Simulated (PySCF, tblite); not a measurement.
# C₄H₉NO: Lewis adducts, part 2 of 4

tblite 0.8.0 and PySCF 2.14.0. Atoms count from 0.

## 10. Harmonic vibrations (C₄H₁₀NO−): PBE0-D3(BJ)/ma-def2-SVP

Job settings and geometry (Å):

```
{"job": {"xc": "PBE0", "basis": "ma-def2-SVP", "d3": "d3bj", "grid": 2, "kind": "hessian"}, "charge": -1, "multiplicity": 1}
C     -2.159304    -0.666844    -0.390187
C     -0.758114    -0.233054    -0.797525
C      0.109217     0.250081     0.349816
C      1.562035     0.538005    -0.114590
N      2.285458     1.055645     1.102915
O      2.141302    -0.479846    -0.715251
H     -2.714836     0.155053     0.094944
H     -2.759025    -1.007374    -1.252899
H     -2.120316    -1.499259     0.333377
H     -0.211932    -1.060184    -1.282057
H     -0.824513     0.569086    -1.557078
H     -0.327960     1.150183     0.823748
H      0.159933    -0.541113     1.125344
H      3.235188     1.228747     0.768994
H      2.401795     0.225647     1.692827
H      1.478964     1.476123    -0.761522
```

Output:

```text
coarse grid: 12696 points
cycle   1  E = -287.6394534897  dE =  4.598e-01  |g| = 9.522e-01  |ddm| = 4.284e+00
cycle   2  E = -282.5561676975  dE =  5.083e+00  |g| = 3.008e+00  |ddm| = 1.444e+03
cycle   3  E = -287.7527300020  dE = -5.197e+00  |g| = 6.268e-01  |ddm| = 1.444e+03
cycle   4  E = -287.8374151246  dE = -8.469e-02  |g| = 2.774e-01  |ddm| = 1.313e+00
cycle   5  E = -287.8574049615  dE = -1.999e-02  |g| = 1.020e-01  |ddm| = 1.200e+00
cycle   6  E = -287.8592072026  dE = -1.802e-03  |g| = 4.738e-02  |ddm| = 4.325e-01
cycle   7  E = -287.8596759103  dE = -4.687e-04  |g| = 8.765e-03  |ddm| = 7.860e-02
cycle   8  E = -287.8596937351  dE = -1.782e-05  |g| = 2.626e-03  |ddm| = 2.260e-02
cycle   9  E = -287.8596951054  dE = -1.370e-06  |g| = 8.143e-04  |ddm| = 5.767e-03
final grid: 120752 points
cycle  10  E = -287.9028124691  dE = -2.216e-05  |g| = 1.098e-02  |ddm| = 8.080e-02
cycle  11  E = -287.9027606070  dE =  5.186e-05  |g| = 1.944e-02  |ddm| = 7.845e-02
cycle  12  E = -287.9028370483  dE = -7.644e-05  |g| = 2.206e-03  |ddm| = 6.587e-02
cycle  13  E = -287.9028382131  dE = -1.165e-06  |g| = 1.576e-04  |ddm| = 8.960e-03
cycle  14  E = -287.9028382183  dE = -5.161e-09  |g| = 8.242e-05  |ddm| = 7.689e-04
cycle  15  E = -287.9028382198  dE = -1.504e-09  |g| = 2.602e-05  |ddm| = 1.980e-04
cycle  16  E = -287.9028382199  dE = -1.700e-10  |g| = 5.593e-06  |ddm| = 1.441e-04
cycle  17  E = -287.9028382199  dE = -7.844e-12  |g| = 2.062e-06  |ddm| = 2.675e-05
converged SCF energy = -287.9028382199

mode    cm-1
  1      92.0
  2     121.5
  3     173.3
  4     255.0
  5     266.1
  6     340.1
  7     409.8
  8     513.4
  9     549.5
 10     747.6
 11     838.8
 12     871.7
 13     888.9
 14     931.1
 15    1030.9
 16    1048.1
 17    1078.5
 18    1122.1
 19    1188.3
 20    1219.9
 21    1256.2
 22    1262.6
 23    1295.4
 24    1344.8
 25    1360.3
 26    1368.2
 27    1381.0
 28    1435.1
 29    1460.7
 30    1462.2
 31    1475.7
 32    1620.1
 33    2607.3
 34    2991.9
 35    3017.7
 36    3023.8
 37    3050.7
 38    3088.6
 39    3102.1
 40    3113.5
 41    3468.8
 42    3557.5
ZPE 367.438  H(298)-E 389.539  G(298)-E 285.853 kJ/mol  S 347.76 J/(mol K)
```

Run time: 10 min. Hardware: 1 thread of Arm Neoverse V2, shared host; peak memory 2.2 GiB.

Zero-point energy 367.44 kJ/mol (xTB gave 358.63).

## 11. Single point (C4H10NO−): wB97X-D3(BJ)/ma-def2-TZVP

Geometry: PBE0-D3(BJ)/ma-def2-SVP.

The job, as its differences from that of step 10:

```diff
@@ -1,2 +1,2 @@
-{"job": {"xc": "PBE0", "basis": "ma-def2-SVP", "d3": "d3bj", "grid": 2, "kind": "hessian"}, "charge": -1, "multiplicity": 1}
+{"job": {"kind": "sp", "xc": "wB97X", "basis": "ma-def2-TZVP", "d3": "d3bj", "grid": 2}, "charge": -1, "multiplicity": 1}
 C     -2.159304    -0.666844    -0.390187
```

Output:

```text
coarse grid: 12696 points
cycle   1  E = -288.4655635731  dE =  6.839e-01  |g| = 9.875e-01  |ddm| = 2.725e+00
cycle   2  E = -286.3175275755  dE =  2.148e+00  |g| = 2.601e+00  |ddm| = 3.227e+03
cycle   3  E = -288.6324554477  dE = -2.315e+00  |g| = 4.085e-01  |ddm| = 3.226e+03
cycle   4  E = -288.6715812773  dE = -3.913e-02  |g| = 1.621e-01  |ddm| = 9.806e-01
cycle   5  E = -288.6779470822  dE = -6.366e-03  |g| = 3.374e-02  |ddm| = 9.634e-01
cycle   6  E = -288.6782322381  dE = -2.852e-04  |g| = 1.578e-02  |ddm| = 5.454e-01
cycle   7  E = -288.6782877519  dE = -5.551e-05  |g| = 5.095e-03  |ddm| = 2.117e-01
cycle   8  E = -288.6782961460  dE = -8.394e-06  |g| = 2.042e-03  |ddm| = 1.142e-01
final grid: 120752 points
cycle   9  E = -288.6636386703  dE = -5.584e-05  |g| = 7.223e-03  |ddm| = 7.263e-02
cycle  10  E = -288.6636340087  dE =  4.662e-06  |g| = 9.082e-03  |ddm| = 4.160e-02
cycle  11  E = -288.6636477137  dE = -1.371e-05  |g| = 5.617e-04  |ddm| = 2.207e-02
cycle  12  E = -288.6636478034  dE = -8.963e-08  |g| = 2.575e-04  |ddm| = 6.264e-03
cycle  13  E = -288.6636478284  dE = -2.502e-08  |g| = 5.297e-05  |ddm| = 2.835e-03
cycle  14  E = -288.6636478321  dE = -3.766e-09  |g| = 2.570e-05  |ddm| = 2.188e-03
converged SCF energy = -288.6636478321
```

Wall time 19 s (1 thread of Arm Neoverse V2, shared host); peak memory 1.1 GiB.

## 12. Single point (C4H10NO−): wB97X-D3(BJ)/ma-def2-TZVP in dimethylsulfoxide

Geometry: PBE0-D3(BJ)/ma-def2-SVP.

The job, as its differences from that of step 11:

```diff
@@ -1,2 +1,2 @@
-{"job": {"kind": "sp", "xc": "wB97X", "basis": "ma-def2-TZVP", "d3": "d3bj", "grid": 2}, "charge": -1, "multiplicity": 1}
+{"job": {"kind": "sp", "xc": "wB97X", "basis": "ma-def2-TZVP", "d3": "d3bj", "grid": 2, "solvent": "dimethylsulfoxide"}, "charge": -1, "multiplicity": 1}
 C     -2.159304    -0.666844    -0.390187
```

Output:

```text
final grid: 120752 points
cycle   1  E = -288.7670620714  dE = -4.902e-03  |g| = 4.987e-02  |ddm| = 1.832e+00
cycle   2  E = -288.7674667759  dE = -4.047e-04  |g| = 5.180e-02  |ddm| = 4.210e-01
cycle   3  E = -288.7679404856  dE = -4.737e-04  |g| = 8.226e-03  |ddm| = 8.921e-02
cycle   4  E = -288.7679814704  dE = -4.098e-05  |g| = 4.753e-03  |ddm| = 1.073e-01
cycle   5  E = -288.7679895487  dE = -8.078e-06  |g| = 7.652e-04  |ddm| = 3.574e-02
cycle   6  E = -288.7679900051  dE = -4.564e-07  |g| = 3.281e-04  |ddm| = 5.555e-03
cycle   7  E = -288.7679900800  dE = -7.494e-08  |g| = 1.521e-04  |ddm| = 2.588e-03
cycle   8  E = -288.7679900970  dE = -1.699e-08  |g| = 3.391e-05  |ddm| = 1.258e-03
cycle   9  E = -288.7679900986  dE = -1.593e-09  |g| = 1.436e-05  |ddm| = 3.873e-04
converged SCF energy = -288.7679900986
```

It took 19 s on 1 thread of Arm Neoverse V2, shared host; peak memory 1.4 GiB.

## 13. Single point (C4H9NO): wB97X-D3(BJ)/ma-def2-TZVP in dimethylsulfoxide

Geometry: PBE0-D3(BJ)/ma-def2-SVP.

Job settings and geometry (Å):

```
{"job": {"kind": "sp", "xc": "wB97X", "basis": "ma-def2-TZVP", "d3": "d3bj", "grid": 2, "solvent": "dimethylsulfoxide"}, "charge": 0, "multiplicity": 1}
C     -2.207953    -0.420261    -0.358426
C     -0.735719    -0.438660    -0.737932
C      0.151926     0.174625     0.330754
C      1.627530     0.165015    -0.029494
N      2.448941     0.727536     0.901455
O      2.056701    -0.306776    -1.063537
H     -2.571309     0.607618    -0.196018
H     -2.830358    -0.868566    -1.147312
H     -2.394203    -0.985262     0.569493
H     -0.401739    -1.470292    -0.930501
H     -0.577269     0.099001    -1.686019
H     -0.149618     1.218360     0.531998
H      0.028161    -0.360720     1.289444
H      2.101851     1.125492     1.761530
H      3.443237     0.747312     0.717411
```

Output:

```text
final grid: 115384 points
cycle   1  E = -288.0921657052  dE = -2.147e-03  |g| = 4.424e-02  |ddm| = 4.039e-01
cycle   2  E = -288.0922445838  dE = -7.888e-05  |g| = 5.032e-02  |ddm| = 1.415e-01
cycle   3  E = -288.0926715341  dE = -4.270e-04  |g| = 6.068e-03  |ddm| = 3.381e-02
cycle   4  E = -288.0926960131  dE = -2.448e-05  |g| = 1.936e-03  |ddm| = 3.775e-02
cycle   5  E = -288.0926982494  dE = -2.236e-06  |g| = 6.598e-04  |ddm| = 7.784e-03
cycle   6  E = -288.0926984959  dE = -2.465e-07  |g| = 1.799e-04  |ddm| = 1.984e-03
cycle   7  E = -288.0926985270  dE = -3.113e-08  |g| = 5.249e-05  |ddm| = 1.503e-03
cycle   8  E = -288.0926985282  dE = -1.162e-09  |g| = 1.848e-05  |ddm| = 1.628e-04
converged SCF energy = -288.0926985282
```

It took 16 s on 1 thread of Arm Neoverse V2, shared host; peak memory 1.4 GiB.

## 14. Optimising the geometry with GFN2-xTB

This step treats C₄H₁₀NO₂−, `CCC[C@@](N)([O-])O`.

Job settings and geometry (Å):

```
{"job": {"kind": "relax", "xc": "GFN2-xTB", "basis": "xTB"}, "charge": -1, "multiplicity": 1}
C     -2.191700    -0.426400    -0.363700
C     -0.746400    -0.430000    -0.760900
C      0.169400     0.167000     0.333900
C      1.625000     0.179600    -0.050100
N      2.445700     0.723700     0.912800
O      2.045700    -0.308500    -1.072300
H     -2.570900     0.613400    -0.207000
H     -2.818900    -0.859600    -1.142300
H     -2.385200    -0.992100     0.568300
H     -0.411100    -1.473000    -0.925200
H     -0.584200     0.095000    -1.692900
H     -0.158100     1.211600     0.531900
H      0.017000    -0.358400     1.306000
H      2.109300     1.123600     1.752700
H      3.435800     0.764200     0.717900
O      1.498100     1.478000    -0.637900
H      1.424400     2.349100    -1.072100
```

Output:

```text
step      E/eV     max force
  0    -672.87400   11.254
  1    -674.42044   10.952
  2    -675.50164    3.075
  3    -675.99452    2.426
  4    -676.23552    2.254
  5    -676.52019    1.919
  6    -676.74810    2.030
  7    -676.93590    1.650
  8    -677.05556    1.226
  9    -677.18590    1.260
 10    -677.27308    1.360
 11    -677.36238    1.172
 12    -677.44698    0.880
 13    -677.50816    1.795
 14    -677.48760    2.020
 15    -677.59186    0.568
 16    -677.61454    0.467
 17    -677.63988    0.382
 18    -677.64830    0.251
 19    -677.65642    0.374
 20    -677.66107    0.396
 21    -677.66782    0.314
 22    -677.67321    0.173
 23    -677.67677    0.119
 24    -677.67832    0.113
 25    -677.67929    0.099
 26    -677.68017    0.076
 27    -677.68110    0.071
 28    -677.68206    0.084
 29    -677.68299    0.095
 30    -677.68386    0.080
 31    -677.68479    0.084
 32    -677.68601    0.084
 33    -677.68767    0.090
 34    -677.68969    0.112
 35    -677.69196    0.133
 36    -677.69459    0.158
 37    -677.69769    0.151
 38    -677.70084    0.158
 39    -677.70329    0.154
 40    -677.70506    0.100
 41    -677.70516    0.283
 42    -677.70781    0.124
 43    -677.70920    0.091
 44    -677.71195    0.080
 45    -677.71273    0.090
 46    -677.71369    0.097
 47    -677.71502    0.068
 48    -677.71594    0.080
 49    -677.71705    0.091
 50    -677.71810    0.085
 51    -677.71926    0.088
 52    -677.72035    0.074
 53    -677.72146    0.081
 54    -677.72260    0.096
 55    -677.72389    0.082
 56    -677.72535    0.081
 57    -677.72730    0.099
 58    -677.72901    0.124
 59    -677.73114    0.124
 60    -677.73369    0.113
 61    -677.73635    0.125
 62    -677.73855    0.107
 63    -677.74069    0.103
 64    -677.74327    0.108
 65    -677.74582    0.123
 66    -677.74700    0.122
 67    -677.74867    0.090
 68    -677.74972    0.088
 69    -677.75108    0.075
 70    -677.75208    0.079
 71    -677.75357    0.080
 72    -677.75424    0.053
 73    -677.75452    0.039
 74    -677.75474    0.034
 75    -677.75512    0.048
 76    -677.75562    0.072
 77    -677.75618    0.056
 78    -677.75667    0.061
 79    -677.75711    0.056
 80    -677.75755    0.048
 81    -677.75794    0.044
 82    -677.75824    0.041
 83    -677.75851    0.040
 84    -677.75885    0.046
 85    -677.75927    0.049
 86    -677.75967    0.053
 87    -677.75998    0.056
 88    -677.76025    0.045
 89    -677.76050    0.042
 90    -677.76068    0.029
 91    -677.76078    0.016
 92    -677.76082    0.014
 93    -677.76086    0.014
 94    -677.76089    0.016
 95    -677.76092    0.016
 96    -677.76094    0.010
```

The steps of the relaxation: (not every step is listed)

| step | energy from step 0 (eV) | largest force (eV/Å) |
| --- | --- | --- |
| 0 | 0.0000 | 11.2540 |
| 1 | -1.5464 | 10.9524 |
| 2 | -2.6276 | 3.0754 |
| 3 | -3.1205 | 2.4265 |
| 4 | -3.3615 | 2.2539 |
| 5 | -3.6462 | 1.9186 |
| 6 | -3.8741 | 2.0297 |
| 7 | -4.0619 | 1.6504 |
| 8 | -4.1816 | 1.2256 |
| 16 | -4.7405 | 0.4674 |
| 24 | -4.8043 | 0.1129 |
| 32 | -4.8120 | 0.0836 |
| 40 | -4.8311 | 0.0995 |
| 48 | -4.8419 | 0.0796 |
| 56 | -4.8514 | 0.0812 |
| 64 | -4.8693 | 0.1083 |
| 72 | -4.8802 | 0.0528 |
| 80 | -4.8836 | 0.0481 |
| 88 | -4.8863 | 0.0449 |
| 91 | -4.8868 | 0.0163 |
| 92 | -4.8868 | 0.0145 |
| 93 | -4.8869 | 0.0137 |
| 94 | -4.8869 | 0.0160 |
| 95 | -4.8869 | 0.0164 |
| 96 | -4.8869 | 0.0097 |

Distances of close pairs at the start and the end, largest changes first:

| bond | before (Å) | after (Å) | change (Å) |
| --- | --- | --- | --- |
| C3–N4 | 1.377 | 1.498 | +0.121 |
| C3–O15 | 1.431 | 1.525 | +0.094 |
| C2–C3 | 1.505 | 1.569 | +0.064 |
| C3–O5 | 1.208 | 1.270 | +0.062 |
| C1–C2 | 1.547 | 1.519 | -0.028 |
| N4–H13 | 0.989 | 1.017 | +0.028 |
| C0–H6 | 1.118 | 1.090 | -0.027 |
| C0–C1 | 1.499 | 1.525 | +0.026 |

The final coordinates are the input of the step that follows.

## 15. Infrared spectrum with GFN2-xTB

Job settings and geometry (Å):

```
{"job": {"kind": "ir", "xc": "GFN2-xTB", "basis": "xTB"}, "charge": -1, "multiplicity": 1}
C     -2.216764    -0.554247    -0.345307
C     -0.807039    -0.146081    -0.760729
C      0.085040     0.200639     0.418624
C      1.565832     0.392925    -0.063236
N      2.331434     0.692133     1.188930
O      2.066153    -0.529579    -0.778979
H     -2.707361     0.256047     0.194681
H     -2.826865    -0.801893    -1.215632
H     -2.184093    -1.424742     0.308864
H     -0.320619    -0.959288    -1.304565
H     -0.855236     0.717935    -1.427893
H     -0.252280     1.114021     0.913667
H      0.094106    -0.616145     1.142702
H      2.137854     1.656454     1.446885
H      3.316048     0.637636     0.939943
O      1.531444     1.722430    -0.809972
H      1.946182     1.499204    -1.648918
```

Output:

```text
mode    cm-1     km/mol
  1      72.2      2.78
  2      90.7      1.30
  3     152.0      3.09
  4     212.9     36.07
  5     227.8      1.07
  6     249.5     89.84
  7     311.8      0.69
  8     345.1      9.99
  9     358.4      8.21
 10     446.1      9.50
 11     486.2     19.27
 12     597.0     18.97
 13     661.1    189.44
 14     783.6     10.56
 15     835.1     70.27
 16     881.0    347.59
 17     892.8     10.42
 18     953.0      3.17
 19    1006.8     77.99
 20    1080.1    108.52
 21    1080.6     14.62
 22    1093.2     20.88
 23    1114.7    144.00
 24    1137.5      5.41
 25    1219.1      1.91
 26    1245.6     13.58
 27    1267.7      5.83
 28    1335.3     19.00
 29    1399.0      0.67
 30    1434.7    504.47
 31    1475.8      2.27
 32    1498.5      0.81
 33    1513.8      0.06
 34    1518.6      0.01
 35    1553.2     29.53
 36    2945.1     69.61
 37    2962.5     28.47
 38    2970.2     64.29
 39    2972.0     28.14
 40    2981.1    137.37
 41    2995.8    111.16
 42    3009.7     72.35
 43    3349.8     37.65
 44    3385.5     45.03
 45    3584.8      4.87
ZPE 368.971  H(298)-E 395.177  G(298)-E 282.892 kJ/mol  S 376.60 J/(mol K)
```

The strongest bands and the atoms that carry them (share of the mass-weighted mode):

| cm⁻¹ | km/mol | atoms |
| --- | --- | --- |
| 250 | 89.8 | H16 84 %, O15 12 % |
| 661 | 189.4 | C3 37 %, O15 24 %, C2 12 %, H12 10 % |
| 881 | 347.6 | C3 43 %, N4 27 %, H14 13 % |
| 1080 | 108.5 | H16 24 %, H12 15 %, C1 13 % |
| 1115 | 144.0 | H14 38 %, C3 26 % |
| 1435 | 504.5 | C3 59 %, O5 26 % |
| 2981 | 137.4 | H7 44 %, H9 27 %, H10 18 % |
| 2996 | 111.2 | H6 73 % |

## 16. Optimising the geometry at PBE0-D3(BJ)/ma-def2-SVP

This step treats C4H10NO2−, `CCC[C@@](N)([O-])O`.

The job, as its differences from that of step 15:

```diff
@@ -1,2 +1,2 @@
-{"job": {"kind": "ir", "xc": "GFN2-xTB", "basis": "xTB"}, "charge": -1, "multiplicity": 1}
+{"job": {"xc": "PBE0", "basis": "ma-def2-SVP", "d3": "d3bj", "grid": 1, "kind": "geom"}, "charge": -1, "multiplicity": 1}
 C     -2.216764    -0.554247    -0.345307
```

Output:

```text
step   0  E = -363.02630416  max force = 0.021149
step   1  E = -363.02876802  max force = 0.003302
step   2  E = -363.02885465  max force = 0.001333
step   3  E = -363.02887615  max force = 0.000936
step   4  E = -363.02888012  max force = 0.000562
step   5  E = -363.02867988  max force = 0.002528
step   6  E = -363.02882663  max force = 0.001384
step   7  E = -363.02884990  max force = 0.001057
step   8  E = -363.02884877  max force = 0.000416
step   9  E = -363.02885241  max force = 0.000159
step  10  E = -363.02885363  max force = 0.000162
step  11  E = -363.02885374  max force = 0.000057
step  12  E = -363.02885395  max force = 0.000022
optimisation converged
```

It took 2.4 min on 1 thread of Arm Neoverse V2, shared host.

Step by step: (the energy doesn't fall at every step)

| step | energy from step 0 (eV) | largest force component (eV/Å) |
| --- | --- | --- |
| 0 | 0.0000 | 1.0875 |
| 1 | -0.0670 | 0.1698 |
| 2 | -0.0694 | 0.0685 |
| 3 | -0.0700 | 0.0481 |
| 4 | -0.0701 | 0.0289 |
| 5 | -0.0646 | 0.1300 |
| 6 | -0.0686 | 0.0712 |
| 7 | -0.0693 | 0.0544 |
| 8 | -0.0692 | 0.0214 |
| 9 | -0.0693 | 0.0082 |
| 10 | -0.0694 | 0.0083 |
| 11 | -0.0694 | 0.0029 |
| 12 | -0.0694 | 0.0011 |

Close pairs (by a distance rule), those that changed most:

| bond | before (Å) | after (Å) | change (Å) |
| --- | --- | --- | --- |
| C3–O5 | 1.270 | 1.296 | +0.025 |
| C2–C3 | 1.569 | 1.552 | -0.017 |
| C3–O15 | 1.525 | 1.510 | -0.015 |
| C2–H11 | 1.092 | 1.107 | +0.015 |
| C0–H8 | 1.089 | 1.104 | +0.015 |
| C0–H6 | 1.090 | 1.104 | +0.014 |
| C0–H7 | 1.091 | 1.104 | +0.013 |
| C2–H12 | 1.092 | 1.104 | +0.012 |

The end geometry stands in the next job.

| at the end point | value |
| --- | --- |
| point group (found at 0.08 Å tolerance) | C1 |
| rotational constants (GHz, main isotopes) | 4.805, 1.472, 1.441 |

## 17. Harmonic vibrations (C4H10NO2−): PBE0-D3(BJ)/ma-def2-SVP

Job settings and geometry (Å):

```
{"job": {"xc": "PBE0", "basis": "ma-def2-SVP", "d3": "d3bj", "grid": 2, "kind": "hessian"}, "charge": -1, "multiplicity": 1}
C     -2.170403    -0.687931    -0.418822
C     -0.764639    -0.231827    -0.783398
C      0.057580     0.238923     0.401235
C      1.541015     0.503849     0.031219
N      2.225315     0.964361     1.269392
O      2.151902    -0.480305    -0.549544
H     -2.750084     0.123056     0.056639
H     -2.740673    -1.026056    -1.302174
H     -2.144073    -1.527575     0.297494
H     -0.202116    -1.051856    -1.261566
H     -0.811178     0.581624    -1.527485
H     -0.390790     1.146788     0.848736
H      0.070814    -0.536836     1.186443
H      2.113509     1.975053     1.346778
H      3.212850     0.788932     1.084208
O      1.486634     1.706383    -0.880977
H      2.021747     1.360303    -1.605139
```

Output:

```text
coarse grid: 13784 points
cycle   1  E = -362.7128307605  dE =  6.535e-01  |g| = 1.077e+00  |ddm| = 4.682e+00
cycle   2  E = -358.3760417249  dE =  4.337e+00  |g| = 3.184e+00  |ddm| = 1.374e+03
cycle   3  E = -362.8028038466  dE = -4.427e+00  |g| = 8.430e-01  |ddm| = 1.374e+03
cycle   4  E = -362.9587507408  dE = -1.559e-01  |g| = 1.839e-01  |ddm| = 1.525e+00
cycle   5  E = -362.9650547770  dE = -6.304e-03  |g| = 1.526e-01  |ddm| = 9.167e-01
cycle   6  E = -362.9694181969  dE = -4.363e-03  |g| = 3.254e-02  |ddm| = 3.475e-01
cycle   7  E = -362.9696342171  dE = -2.160e-04  |g| = 6.776e-03  |ddm| = 6.764e-02
cycle   8  E = -362.9696433231  dE = -9.106e-06  |g| = 2.398e-03  |ddm| = 2.748e-02
final grid: 131960 points
cycle   9  E = -363.0288731959  dE = -2.655e-05  |g| = 1.267e-02  |ddm| = 1.039e-01
cycle  10  E = -363.0288289180  dE =  4.428e-05  |g| = 1.957e-02  |ddm| = 5.027e-02
cycle  11  E = -363.0289068936  dE = -7.798e-05  |g| = 1.910e-03  |ddm| = 3.837e-02
cycle  12  E = -363.0289076854  dE = -7.918e-07  |g| = 2.740e-04  |ddm| = 5.374e-03
cycle  13  E = -363.0289076939  dE = -8.558e-09  |g| = 1.818e-04  |ddm| = 9.702e-04
cycle  14  E = -363.0289077005  dE = -6.576e-09  |g| = 2.585e-05  |ddm| = 3.492e-04
cycle  15  E = -363.0289077007  dE = -1.348e-10  |g| = 1.033e-05  |ddm| = 1.012e-04
cycle  16  E = -363.0289077007  dE = -2.274e-11  |g| = 2.043e-06  |ddm| = 2.787e-05
converged SCF energy = -363.0289077007

mode    cm-1
  1      78.9
  2     113.4
  3     170.5
  4     207.9
  5     256.9
  6     315.2
  7     329.7
  8     381.6
  9     390.4
 10     474.6
 11     509.1
 12     621.6
 13     684.8
 14     753.7
 15     841.0
 16     868.2
 17     912.6
 18     922.5
 19    1031.3
 20    1074.6
 21    1109.5
 22    1130.0
 23    1160.6
 24    1187.7
 25    1227.0
 26    1268.2
 27    1290.7
 28    1363.0
 29    1380.9
 30    1439.4
 31    1461.4
 32    1462.9
 33    1466.5
 34    1478.7
 35    1584.5
 36    3015.5
 37    3020.0
 38    3051.5
 39    3082.4
 40    3094.1
 41    3100.5
 42    3118.4
 43    3509.7
 44    3610.8
 45    3856.1
ZPE 379.264  H(298)-E 404.496  G(298)-E 294.232 kJ/mol  S 369.83 J/(mol K)
```

It took 14 min on 1 thread of Arm Neoverse V2, shared host; peak memory 2.6 GiB.

Zero-point energy 379.26 kJ/mol (xTB gave 368.97).

## 18. Single point (C₄H₁₀NO₂−): wB97X-D3(BJ)/ma-def2-TZVP

Geometry: PBE0-D3(BJ)/ma-def2-SVP.

The job, as its differences from that of step 17:

```diff
@@ -1,2 +1,2 @@
-{"job": {"xc": "PBE0", "basis": "ma-def2-SVP", "d3": "d3bj", "grid": 2, "kind": "hessian"}, "charge": -1, "multiplicity": 1}
+{"job": {"kind": "sp", "xc": "wB97X", "basis": "ma-def2-TZVP", "d3": "d3bj", "grid": 2}, "charge": -1, "multiplicity": 1}
 C     -2.170403    -0.687931    -0.418822
```

Output:

```text
coarse grid: 13784 points
cycle   1  E = -363.7136779728  dE =  8.867e-01  |g| = 1.130e+00  |ddm| = 2.952e+00
cycle   2  E = -363.6271085186  dE =  8.657e-02  |g| = 1.400e+00  |ddm| = 1.903e+01
cycle   3  E = -363.9671466493  dE = -3.400e-01  |g| = 1.460e-01  |ddm| = 1.795e+01
cycle   4  E = -363.9703350389  dE = -3.188e-03  |g| = 7.102e-02  |ddm| = 4.935e-01
cycle   5  E = -363.9712745229  dE = -9.395e-04  |g| = 1.515e-02  |ddm| = 3.533e-01
cycle   6  E = -363.9713253164  dE = -5.079e-05  |g| = 5.932e-03  |ddm| = 1.308e-01
cycle   7  E = -363.9713350044  dE = -9.688e-06  |g| = 1.307e-03  |ddm| = 5.815e-02
final grid: 131960 points
cycle   8  E = -363.9597791253  dE = -6.986e-05  |g| = 6.171e-03  |ddm| = 7.414e-02
cycle   9  E = -363.9597790257  dE =  9.957e-08  |g| = 6.431e-03  |ddm| = 1.607e-02
cycle  10  E = -363.9597858227  dE = -6.797e-06  |g| = 5.571e-04  |ddm| = 5.440e-03
cycle  11  E = -363.9597859048  dE = -8.205e-08  |g| = 2.574e-04  |ddm| = 3.391e-03
cycle  12  E = -363.9597859240  dE = -1.919e-08  |g| = 8.866e-05  |ddm| = 1.307e-03
cycle  13  E = -363.9597859268  dE = -2.782e-09  |g| = 4.356e-05  |ddm| = 8.004e-04
converged SCF energy = -363.9597859268
```

Run time: 25 s. Hardware: 1 thread of Arm Neoverse V2, shared host; peak memory 1.3 GiB.

(Part 2 of 4 ends here.)
